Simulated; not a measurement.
# Rb2Te: shifting one sublattice

Method: DFT r2SCAN, scalar-relativistic, plane waves, PAW.

## (1) Starting point

It takes space group Fm-3m (No. 225, cubic). Conventional cell: a = 8.562 Å, b = 8.562 Å, c = 8.562 Å, α = 90.00°, β = 90.00°, γ = 90.00°. Around Rb (site symmetry -43m) lie 4 Te at 3.71 Å. Around Te (site symmetry m-3m) lie 8 Rb at 3.71 Å.

As a file:

```cif
data_structure
_symmetry_space_group_name_H-M 'Fm-3m'
_symmetry_Int_Tables_number 225
_cell_length_a 8.5622
_cell_length_b 8.5622
_cell_length_c 8.5622
_cell_angle_alpha 90.000
_cell_angle_beta 90.000
_cell_angle_gamma 90.000
_cell_volume 627.71
loop_
_atom_site_label
_atom_site_type_symbol
_atom_site_symmetry_multiplicity
_atom_site_Wyckoff_symbol
_atom_site_fract_x
_atom_site_fract_y
_atom_site_fract_z
_atom_site_occupancy
Rb1 Rb 8 c 0.25000 0.75000 0.75000 1
Te1 Te 4 a 0.00000 0.00000 0.00000 1
```

Source of the structure: the Materials Project (structure only). Such an entry need not be the stable form.

## (2) Probe: one point on a coarse mesh

Input file input.yaml:

```yaml
crystal:
  lattice:
    - [0.0, 4.281104429, 4.281104429]
    - [4.281104429, 0.0, 4.281104429]
    - [4.281104429, 4.281104429, 0.0]
  atoms:
    - { symbol: Rb, position: [0.25, 0.25, 0.25] }
    - { symbol: Rb, position: [0.75, 0.75, 0.75] }
    - { symbol: Te, position: [0.0, 0.0, 0.0] }
basis:
  ecutwfc: 500
kpoints:
  mp_grid: { grid: [4, 4, 4] }
hamiltonian:
  xc: r2scan
scf:
  occupations: { method: gaussian, width: 0.1 }
output:
  forces: true
  stress: true
  eigenvalues: true
```

Started as:

```console
$ dft run input.yaml --threads 1 --pin off --max-ram 1228MiB --backend cpu --events-out ev --progress --plain --runs-dir out
```

Q: Estimate wall time and peak memory on 1 thread of an x86-64 CPU, shared host.

About 2.5 s, with a peak of 0.79 GiB.
